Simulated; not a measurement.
# HfTeSe4: a trial structure relaxed, part 2 of 3

Aim: relax a trial structure of HfTeSe4 and see where it ends.

DFT PBE, scalar-relativistic, plane waves, PAW. Earlier steps stand in the parts before.

## Step 4: Coarse relaxation, continued

The end of the coarse run is made exact in the group found at a tolerance of 0.06 Å and reduced to its primitive cell.

Input file input.yaml:

```yaml
crystal:
  lattice:
    - [-2.3918082888, 2.3918082888, 7.4805837751]
    - [2.3918082888, -2.3918082888, 7.4805837751]
    - [2.3918082888, 2.3918082888, -7.4805837751]
  atoms:
    - { symbol: Hf, position: [0.5, 0.5, 0.0] }
    - { symbol: Te, position: [0.0, 0.0, 0.0] }
    - { symbol: Se, position: [0.8869128532, 0.3869128532, 0.5] }
    - { symbol: Se, position: [0.3869128532, 0.8869128532, 0.5] }
    - { symbol: Se, position: [0.1130871468, 0.6130871468, 0.5] }
    - { symbol: Se, position: [0.6130871468, 0.1130871468, 0.5] }
basis:
  ecutwfc: 420
kpoints:
  mp_grid: { grid: [6, 6, 6] }
hamiltonian:
  xc: pbe
scf:
  occupations: { method: gaussian, width: 0.1 }
  lower_state_search: "off"
output:
  forces: true
  stress: true
  eigenvalues: true
relax:
  adjacent_minimum: "off"
  f_tol: 0.04
  max_steps: 70
  cell: { stress_tol: 0.4 }
```

Command:

```sh
$ dft run input.yaml --threads 1 --pin off --max-ram 2560MiB --backend cpu --events-out ev --progress --plain --runs-dir out
```

Output:

```text
Warning: RAYON_NUM_THREADS=1 ignored (pool sized by the plan → 1); use --threads N
basis.fft_grid_basis auto: the FFT boxes are laid along the combinations [[1, 0, 1], [0, 1, 1], [0, 0, 1]] of the cell's own vectors, 4.784, 4.784 and 8.210 Å long. The dense box has 32×32×60 points. Along the cell's own vectors, as sized, it would have 60×60×60, 3.52 times as many. Of the 16 symmetry operations that the crystal satisfies within crystal.symmetry.tolerance (time reversal apart; of a slab, those that keep its plane) the dense box along the cell's own vectors carries 16, and the one as laid loses 12 of those. basis.fft_grid_basis: typed keeps the cell's own vectors: state it where this run's energies or levels are differenced outside the engine with another run's, or held beside a run that keeps those vectors.
Engine: dft, x86_64-unknown-linux-gnu
Pseudopotentials: kind: paw
Pseudopotential: Hf, paw, valence charge 26, recommended cutoff 420 eV (normal), Hf.paw
Pseudopotential: Te, paw, valence charge 16, recommended cutoff 420 eV (normal), Te.paw
Pseudopotential: Se, paw, valence charge 16, recommended cutoff 420 eV (normal), Se.paw
Functional definition: PBE
  parameter kappa = 0.804
  parameter beta = 0.06672455060314922
  exchange = pbe_x(kappa = kappa, mu = beta*pi^2/3)
  correlation = pbe_c(beta = beta)
Crystal: 6 atoms, lattice volume = 171.178 Å³
Basis set: ecut = 420 eV, 3305 PW (Γ), FFT grids on a1+a3, a2+a3, a3, exchange–correlation on 64×64×120 points (8 copies of the dense FFT grid, shifted against one another)
Bands: 64, of which v1, the nominal top of the filled ones, is band 53 counted from 1 (52 counted from 0)
Symmetry: 16 space group operations
Space group: I4/mmm (ITA 139), of the structure as read, at distance tolerance 5.6e-5 Å
k-points: 30 of 216
Non-local potential: Hf, projectors of the file, l = 0: 3, l = 1: 2, l = 2: 2, l = 3: 3
Non-local potential: Te, projectors of the file, l = 0: 2, l = 1: 2, l = 2: 2, l = 3: 2
Non-local potential: Se, projectors of the file, l = 0: 2, l = 1: 2, l = 2: 3, l = 3: 1
PAW form: soft (Blöchl's): semilocal exchange-correlation on the pseudo side does not see the compensation charge
PAW one-centre angular grid: Hf, 590 points (default); XC on 64 Gauss nodes
PAW one-centre angular grid: Te, 590 points (default); XC on 64 Gauss nodes
PAW one-centre angular grid: Se, 590 points (default); XC on 64 Gauss nodes
Initial density: superposition of atomic densities (neutral atoms: chi_scale 0, normalization atom), corrected by the library's trained network
Initial wavefunctions: pseudopotential atomic-orbital guess
Functional: x = pbe(κ = 0.804, μ = 0.2195149727645171), c = pbe(β = 0.06672455060314922)
SCF iter   1: F=—  HF=-44578.472242 eV  |F-HF|=—  |Δ(HF+E_count)|=         —  Δρ=5.80e-3  dr2=1.65e-1  ethr=1.77e-3  ⟨swp⟩=6.9  Hψ=6918  notcnv=0  defer=6
preconditioner: auto → LDOS  [metal: Δε(μ)=0.043 eV  Ē_g=10.987 eV  σ=0.100 eV  W_gap=0.24  n_scr=48 (ndim 8)  ℏωp=19.7 eV  f_vac=0.211  D(μ)=2.01/eV (n_scr^D=10)  β→1.0]
SCF iter   2: F=—  HF=-44578.473928 eV  |F-HF|=—  |Δ(HF+E_count)|=   1.69e-3  Δρ=5.01e-3  dr2=1.56e-1  ethr=1.56e-4  ⟨swp⟩=2.0  Hψ=2917  notcnv=0  defer=56
SCF iter   3: F=—  HF=-44578.450424 eV  |F-HF|=—  |Δ(HF+E_count)|=   2.35e-2  Δρ=8.30e-4  dr2=2.86e-3  ethr=1.47e-4  ⟨swp⟩=2.0  Hψ=2411  notcnv=0  defer=56
SCF iter   4: F=—  HF=-44578.450083 eV  |F-HF|=—  |Δ(HF+E_count)|=   3.42e-4  Δρ=2.71e-4  dr2=7.85e-5  ethr=2.70e-6  ⟨swp⟩=2.0  Hψ=3492  notcnv=0  defer=56
SCF iter   5: F=—  HF=-44578.450025 eV  |F-HF|=—  |Δ(HF+E_count)|=   5.75e-5  Δρ=8.83e-5  dr2=1.56e-5  ethr=7.41e-8  ⟨swp⟩=2.5  Hψ=3549  notcnv=0  defer=56
SCF iter   6: F=—  HF=-44578.450098 eV  |F-HF|=—  |Δ(HF+E_count)|=   7.27e-5  Δρ=2.31e-5  dr2=8.75e-7  ethr=1.47e-8  ⟨swp⟩=2.0  Hψ=3461  notcnv=0  defer=56
SCF iter   7: F=-44578.450099 eV  HF=-44578.450099 eV  |F-HF|=1.21e-7  |Δ(HF+E_count)|=   1.05e-6  Δρ=6.92e-6  dr2=7.05e-8  ethr=9.43e-11  ⟨swp⟩=11.1  Hψ=8761  notcnv=0
SCF 1 converged in 7 iterations: F = -44578.450099 eV  dr2 = 7.05e-8
relax step   1: F+E_penalty+E_count = -44578.45009907 eV  Δ(F+E_penalty+E_count) = +0.000e0 eV  max|allowed force component| = 3.848e-2 eV/Å  Δτ_max = 0.0000 Å  P = +0.181 GPa  Ω = 171.178 Å³  (7 SCF iters, dr2 threshold 1.00e-7 eV, accepted)
Initial density: handed on by an earlier stage of this run
Initial wavefunctions: pseudopotential atomic-orbital guess (no wavefunctions were taken with the density)
iter 1 solved again at ethr=1.49e-7 eV; its pass at ethr=3.10e-3 eV (dr2=1.58e-4 eV) is discarded
SCF iter   1: F=—  HF=-44578.450029 eV  |F-HF|=—  |Δ(HF+E_count)|=         —  Δρ=6.85e-6  dr2=6.37e-8  ethr=1.49e-7  ⟨swp⟩=4.0  Hψ=11915  notcnv=0
eigensolver tolerance schedule: the retry pair's looser diagonalisation over-reported the residual by 2477.61 of it (diagonalisation noise at 0.14 of the residual, at the tolerance the schedule requests for it); recorded, not acted on — ethr = c·dr2/N_el stays at c = 1.0e-1
preconditioner: auto → LDOS  [insulator: Δε(μ)=0.146 eV  Ē_g=10.998 eV  σ=0.100 eV  W_gap=0.70  n_scr=48 (ndim 8)  ℏωp=19.7 eV  f_vac=0.213  D(μ)=2.28/eV (n_scr^D=10)  ε∞_Penn≈4.2  β→1.0]
SCF iter   2: F=—  HF=-44578.450099 eV  |F-HF|=—  |Δ(HF+E_count)|=   7.02e-5  Δρ=2.56e-6  dr2=1.47e-8  ethr=6.01e-11  ⟨swp⟩=3.0  Hψ=4074  notcnv=0
SCF iter   3: F=—  HF=-44578.450099 eV  |F-HF|=—  |Δ(HF+E_count)|=   2.46e-9  Δρ=1.79e-6  dr2=7.92e-9  ethr=3.62e-12  ⟨swp⟩=8.0  Hψ=8721  notcnv=0
SCF iter   4: F=-44578.450099 eV  HF=-44578.450099 eV  |F-HF|=1.73e-9  |Δ(HF+E_count)|=   3.17e-9  Δρ=6.22e-7  dr2=1.83e-9  ethr=3.62e-12  ⟨swp⟩=3.0  Hψ=7701  notcnv=0
SCF 2 converged in 4 iterations: F = -44578.450099 eV  dr2 = 1.83e-9
relax step   2: F+E_penalty+E_count = -44578.45009910 eV  Δ(F+E_penalty+E_count) = -2.939e-8 eV  max|allowed force component| = 3.854e-2 eV/Å  Δτ_max = 0.0000 Å  P = +0.181 GPa  Ω = 171.178 Å³  stress off target by 2.31e-1 GPa  SCF on the basis re-selected at this cell (its energy is not comparable with the rows above)  (4 SCF iters)
basis re-selected at this cell: Δ(F+E_penalty+E_count) = -2.939e-8 eV, ΔP = +0.000 GPa vs the last step (what re-selecting the basis moved, of the pressure what is left beyond the Pulay correction that the steps carried, after the strain that the cell walked since its last selection, with what the two solves' SCF thresholds leave and, on support functions, any second-order correction that the steps lacked; it is no measure of the basis error at this ecutwfc). This SCF's stress stands 2.31e-1 GPa from its target on what of the cell is left free (relax.cell.stress_tol is 4.00e-1 GPa) and its largest allowed force component is 3.85e-2 eV/Å (relax.f_tol is 4.00e-2 eV/Å): within both
SCF converged after 4 iterations
Free energy (F): -44578.450099 eV
Harris-Foulkes:  -44578.450099 eV  (|F-HF|=1.73e-9)
Internal energy: -44578.438702 eV  (E = F + TS)
E sigma→0 (E₀):  -44578.444400 eV
Entropy (-TS):   -0.011397 eV (-1.900 meV/atom)
Fermi energy:    8.674039 eV
--- Per-component energies (eV) ---
  E_band       = -2072.743030
  E_kinetic    = 1071.199640
  E_local      = -21927.538209  (includes V_loc(G=0)·N_el)
  E_nonlocal   = -3937.980224
  E_hartree    = 10777.999625
  E_xc         = -839.177831
  E_vxc        = -760.281301  (∫ρ·V_xc dr)
  E_paw        = -19231.593657  (= ΣΔE_a)
  E_vpaw       = 1925.863788  (= ΣTr[D̂ρ^β])
  E_aug_tail   = -0.002528  (compensation charges beyond the density's cutoff)
  E_ewald      = -10491.345517
  E_smearing   = -0.011397  (= −TS)
  E_closure    = 0.000000  (closes the sum)
  Σ components = -44578.450099   (vs F -44578.450099, Δ=0.00e0)
--- Forces (eV/Å), atoms counted from 1 ---
  atom   1  Hf     0.00000000     0.00000000     0.00000000
  atom   2  Te     0.00000000     0.00000000     0.00000000
  atom   3  Se    -0.00000000    -0.00000000     0.03853958
  atom   4  Se    -0.00000000    -0.00000000     0.03853958
  atom   5  Se    -0.00000000     0.00000000    -0.03853958
  atom   6  Se    -0.00000000    -0.00000000    -0.03853958
  max |Σ_I F_I| component: 6.94e-18 eV/Å
--- Stress (GPa, compression-positive) ---
        0.230749      -0.000000       0.000000
       -0.000000       0.230749       0.000000
        0.000000      -0.000000       0.082716
  P = ⅓ Tr σ = 0.1814 GPa (1.814 kbar)
--- Band table (eV; the first three rows and the last of 30) ---
  k-point 0: bands = ["-54.8323", "-38.9049", "-38.9047", "-38.9035", "-38.9033", "-38.8924", "-38.8924", "-38.8881", "-38.8880", "-38.8619", "-38.8619", "-38.8616", "-38.8616", "-38.8049", "-38.8049", "-38.8044", "-38.8044", "-38.8025", "-38.8010", "-38.8009", "-38.7996", "-29.8904", "-29.8768", "-29.8534", "-29.8508", "-29.8508", "-23.4293", "-23.3913", "-23.3913", "-6.4512", "-4.8711", "-4.8213", "-4.8213", "-4.8036", "-4.7932", "-4.7905", "-4.7905", "-4.4977", "-3.5284", "-2.9269", "-1.7798", "2.8686", "2.8686", "4.4537", "4.4537", "4.7996", "5.5512", "5.8506", "7.2541", "7.2541", "7.9250", "7.9250", "8.1311", "8.5010", "8.5812", "9.3377", "10.0352", "10.0352", "11.4420", "12.2935", "12.2935", "12.4221", "13.6510", "15.2358"]
  k-point 1: bands = ["-54.8323", "-38.9047", "-38.9046", "-38.9037", "-38.9035", "-38.8919", "-38.8918", "-38.8886", "-38.8886", "-38.8620", "-38.8618", "-38.8616", "-38.8615", "-38.8049", "-38.8047", "-38.8045", "-38.8043", "-38.8023", "-38.8011", "-38.8009", "-38.7998", "-29.8905", "-29.8766", "-29.8534", "-29.8509", "-29.8509", "-23.4287", "-23.3931", "-23.3929", "-6.1575", "-4.8543", "-4.8222", "-4.8221", "-4.8001", "-4.7934", "-4.7913", "-4.7913", "-4.3454", "-3.7687", "-3.1767", "-2.1590", "2.6121", "3.4951", "3.9653", "5.2469", "5.3526", "5.3573", "5.7219", "5.9352", "7.1402", "7.6429", "7.7348", "8.2509", "8.9845", "9.3304", "9.4697", "10.1172", "10.6164", "11.4788", "12.0976", "12.3861", "12.4064", "14.1526", "15.2284"]
  k-point 2: bands = ["-54.8322", "-38.9044", "-38.9042", "-38.9040", "-38.9038", "-38.8908", "-38.8908", "-38.8897", "-38.8897", "-38.8622", "-38.8618", "-38.8617", "-38.8613", "-38.8050", "-38.8047", "-38.8045", "-38.8041", "-38.8019", "-38.8014", "-38.8004", "-38.8001", "-29.8906", "-29.8761", "-29.8533", "-29.8510", "-29.8510", "-23.4276", "-23.3967", "-23.3965", "-5.3612", "-4.8393", "-4.8253", "-4.8230", "-4.7946", "-4.7940", "-4.7918", "-4.7905", "-4.1617", "-3.9661", "-3.6017", "-3.1232", "2.9576", "3.0352", "3.7942", "4.0864", "4.7681", "6.2294", "6.6696", "6.7600", "7.3790", "7.7248", "7.7975", "8.4121", "8.7618", "9.3703", "10.1872", "10.6161", "11.1197", "11.3245", "11.9400", "12.1340", "12.7159", "14.2028", "14.7722"]
  k-point 29: bands = ["-54.8323", "-38.9049", "-38.9047", "-38.9035", "-38.9033", "-38.8924", "-38.8924", "-38.8881", "-38.8880", "-38.8619", "-38.8619", "-38.8616", "-38.8616", "-38.8049", "-38.8049", "-38.8044", "-38.8044", "-38.8024", "-38.8011", "-38.8009", "-38.7995", "-29.8904", "-29.8768", "-29.8534", "-29.8509", "-29.8509", "-23.4293", "-23.3913", "-23.3913", "-6.4320", "-4.8772", "-4.8213", "-4.8213", "-4.8032", "-4.7932", "-4.7905", "-4.7905", "-4.5550", "-3.5668", "-2.8738", "-1.7049", "2.8517", "2.8517", "4.5046", "4.5046", "5.2035", "5.2652", "5.4189", "7.2294", "7.2294", "7.9012", "7.9012", "8.0107", "8.5024", "8.7511", "9.3402", "9.9242", "9.9242", "12.1596", "12.4605", "12.4605", "12.5335", "13.6001", "15.1176"]
--- Relaxed structure (1 steps of the walk, 1 accepted, 1 SCFs on fresh bases) ---
  F+E_penalty+E_count = -44578.45009910 eV   max|allowed force component| = 3.854e-2 eV/Å   (the final SCF, on the basis selected at the relaxed cell)
  cell:  # Å, volume = 171.1781 Å³
    - [-2.3918082888, 2.3918082888, 7.4805837751]
    - [2.3918082888, -2.3918082888, 7.4805837751]
    - [2.3918082888, 2.3918082888, -7.4805837751]
  atoms:
    - { symbol: Hf, position: [0.4999999999999999, 0.4999999999999999, 0.0] }
    - { symbol: Te, position: [0.0, 0.0, 0.0] }
    - { symbol: Se, position: [0.8869128531999998, 0.3869128531999999, 0.5] }
    - { symbol: Se, position: [0.3869128531999999, 0.8869128531999998, 0.5] }
    - { symbol: Se, position: [0.11308714679999995, 0.6130871467999999, 0.49999999999999994] }
    - { symbol: Se, position: [0.6130871467999999, 0.11308714679999995, 0.49999999999999994] }
```

Wall time 20 s (1 thread of Intel Xeon 6975P-C (Granite Rapids), shared host); peak memory 0.66 GiB.

Relaxation path:

```csv
step,energy from step 1 (eV/cell),largest force component (eV/Å),pressure (GPa),volume (Å³)
1,0.0000,0.0385,0.18,171.18
2,0.0000,0.0385,0.18,171.18
```

Step 1 is the start. Step 2 repeats the geometry before it on a plane-wave basis chosen anew for that cell, so its energy need not be comparable with the rows above.

Lengths and angles in the start's conventional setting:

|  | before | after | change |
| --- | --- | --- | --- |
| a (Å) | 4.784 | 4.784 | 0.0 % |
| b (Å) | 4.784 | 4.784 | 0.0 % |
| c (Å) | 14.961 | 14.961 | 0.0 % |
| volume (Å³/atom) | 28.53 | 28.53 | 0.0 % |
| shortest distance (Å) | 2.930 | 2.930 | 0.0 % |
| space group (0.01 Å) | I4/mmm | I4/mmm | same |

The run keeps the 16 symmetry operations of the start, so it could not have lowered the symmetry.

(Continued in part 3 of 3.)
